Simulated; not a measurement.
Run this with the program's Python interface and show what comes out.

`opt.py`:
```python
# -*- coding: utf-8 -*-
import dft as az
import numpy as np

BASIS = "6-31G*"
FUNCTIONAL = "pbe0"

geometry_ang = [
    ("Si", (-1.8404, -0.3804, 1.3785)),
    ("O", (-0.6515, -0.7769, 0.3475)),
    ("C", (0.2603, 0.227, -0.0569)),
    ("C", (1.4142, -0.418, -0.9457)),
    ("S", (2.5631, 0.773, -1.5472)),
    ("H", (-1.315, 0.1917, 2.633)),
    ("H", (-2.653, 0.7421, 0.7252)),
    ("H", (-2.7128, -1.4936, 1.6268)),
    ("H", (0.782, 0.6686, 0.8876)),
    ("H", (-0.2226, 1.0259, -0.5666)),
    ("H", (0.8485, -0.9009, -1.7838)),
    ("H", (1.8778, -1.2158, -0.3789)),
    ("H", (1.6697, 1.5228, -2.3047)),
]
c2h8ossi = az.Crystal.molecule()
for symbol, xyz in geometry_ang:
    c2h8ossi = c2h8ossi.atom(symbol, xyz)

calculation = (
    c2h8ossi.calculation()
    .basis(gaussian=BASIS)
    .functional(FUNCTIONAL)
)
symbols = [site.symbol for site in c2h8ossi.cartesian_sites]
start = np.array([site.position_ang for site in c2h8ossi.cartesian_sites], dtype=float)
def progress(event):
    if event["event"] == "relax_step":
        row = event["data"]
        print(f"step {row['step']:3d}  E = {row['lagrangian_ev']:.6f} eV  max force {row['allowed_force_max_ev_ang']:.4f} eV/A")


rep = calculation.relax(force_tolerance=0.02).session().plan().execute(on_event=progress).report
end = np.array(rep["positions_ang"])

print(f"E = {rep['free_energy_ev']:.6f} eV = {rep['free_energy_ev'] / 27.211386246:.7f} Ha")
print("converged:", rep["converged"], " doubts:", rep["published_state_doubts"] or "none")

print("final positions (A) and the move of each atom")
for symbol, xyz, old in zip(symbols, end, start):
    print(f"{symbol:2s} {xyz[0]:10.5f} {xyz[1]:10.5f} {xyz[2]:10.5f}   {np.linalg.norm(xyz - old):7.4f}")

charges = rep["charge_distribution"]
dipole = np.array(charges["dipole_moment_e_ang"]) * 4.803205
print("dipole (D): {:.3f} {:.3f} {:.3f}, length {:.3f}".format(*dipole, np.linalg.norm(dipole)))
print("atom  Mulliken   Lowdin")
for symbol, m, l in zip(symbols, charges["mulliken_charges_e"], charges["lowdin_charges_e"]):
    print(f"{symbol:4s} {m:9.3f} {l:8.3f}")
with open("c2h8ossi_opt.xyz", "w") as handle:
    handle.write(f"{len(symbols)}\nrelaxed C2H8OSSi\n")
    handle.writelines(f"{s:2s} {x:11.6f} {y:11.6f} {z:11.6f}\n" for s, (x, y, z) in zip(symbols, end))
```

```console
$ python opt.py
step   1  E = -22951.499264 eV  max force 3.6038 eV/A
step   2  E = -22951.815209 eV  max force 1.2235 eV/A
step   3  E = -22951.877590 eV  max force 0.2702 eV/A
step   4  E = -22951.883202 eV  max force 0.0853 eV/A
step   5  E = -22951.884034 eV  max force 0.0389 eV/A
step   6  E = -22951.884404 eV  max force 0.0442 eV/A
step   7  E = -22951.884634 eV  max force 0.0257 eV/A
step   8  E = -22951.884684 eV  max force 0.0122 eV/A
E = -22951.884714 eV = -843.4662059 Ha
converged: True  doubts: none
final positions (A) and the move of each atom
Si   -1.87726   -0.34099    1.39483    0.0564
O    -0.62972   -0.72432    0.36697    0.0601
C     0.29774    0.25825   -0.05106    0.0491
C     1.31772   -0.41185   -0.95316    0.0970
S     2.60805    0.73118   -1.53155    0.0634
H    -1.36437    0.17844    2.69697    0.0819
H    -2.76451    0.70088    0.79702    0.1389
H    -2.64250   -1.59350    1.60772    0.1236
H     0.80974    0.71308    0.80910    0.0944
H    -0.21380    1.06503   -0.59870    0.0514
H     0.82055   -0.89268   -1.80026    0.0335
H     1.84190   -1.19330   -0.39484    0.0453
H     1.81676    1.47531   -2.32824    0.1563
dipole (D): -1.283 0.543 0.002, length 1.393
atom  Mulliken   Lowdin
Si       0.554    0.335
O       -0.570   -0.196
C       -0.061   -0.178
C       -0.509   -0.411
S       -0.076    0.062
H       -0.087   -0.083
H       -0.089   -0.084
H       -0.069   -0.066
H        0.182    0.133
H        0.164    0.124
H        0.222    0.147
H        0.226    0.156
H        0.113    0.062
```

File `c2h8ossi_opt.xyz` afterwards:
```text
13
relaxed C2H8OSSi
Si   -1.877258   -0.340992    1.394832
O    -0.629722   -0.724322    0.366973
C     0.297742    0.258251   -0.051059
C     1.317720   -0.411849   -0.953157
S     2.608047    0.731177   -1.531554
H    -1.364372    0.178436    2.696969
H    -2.764512    0.700877    0.797020
H    -2.642501   -1.593504    1.607722
H     0.809741    0.713076    0.809101
H    -0.213795    1.065030   -0.598698
H     0.820554   -0.892684   -1.800262
H     1.841896   -1.193305   -0.394844
H     1.816760    1.475306   -2.328243
```

Notes:
- Total energies depend on the basis set; only differences at equal settings carry meaning.
- The end point is the stationary point reached from this start; no frequency run checks that it is a minimum, and the basis set is modest.
- The Löwdin charges here are taken after orthogonalising the functions within each atom; they differ from plain Löwdin charges, and their signs can be unphysical.
- It ran for 32 s on 1 thread of Intel(R) Xeon(R) 6975P-C (Granite Rapids), on a shared host, peak memory 0.3 GiB.

(A comment or docstring line of the script was reworded after the run, the code is as it ran; lines on the test bed's own set-up are left out of the output.)
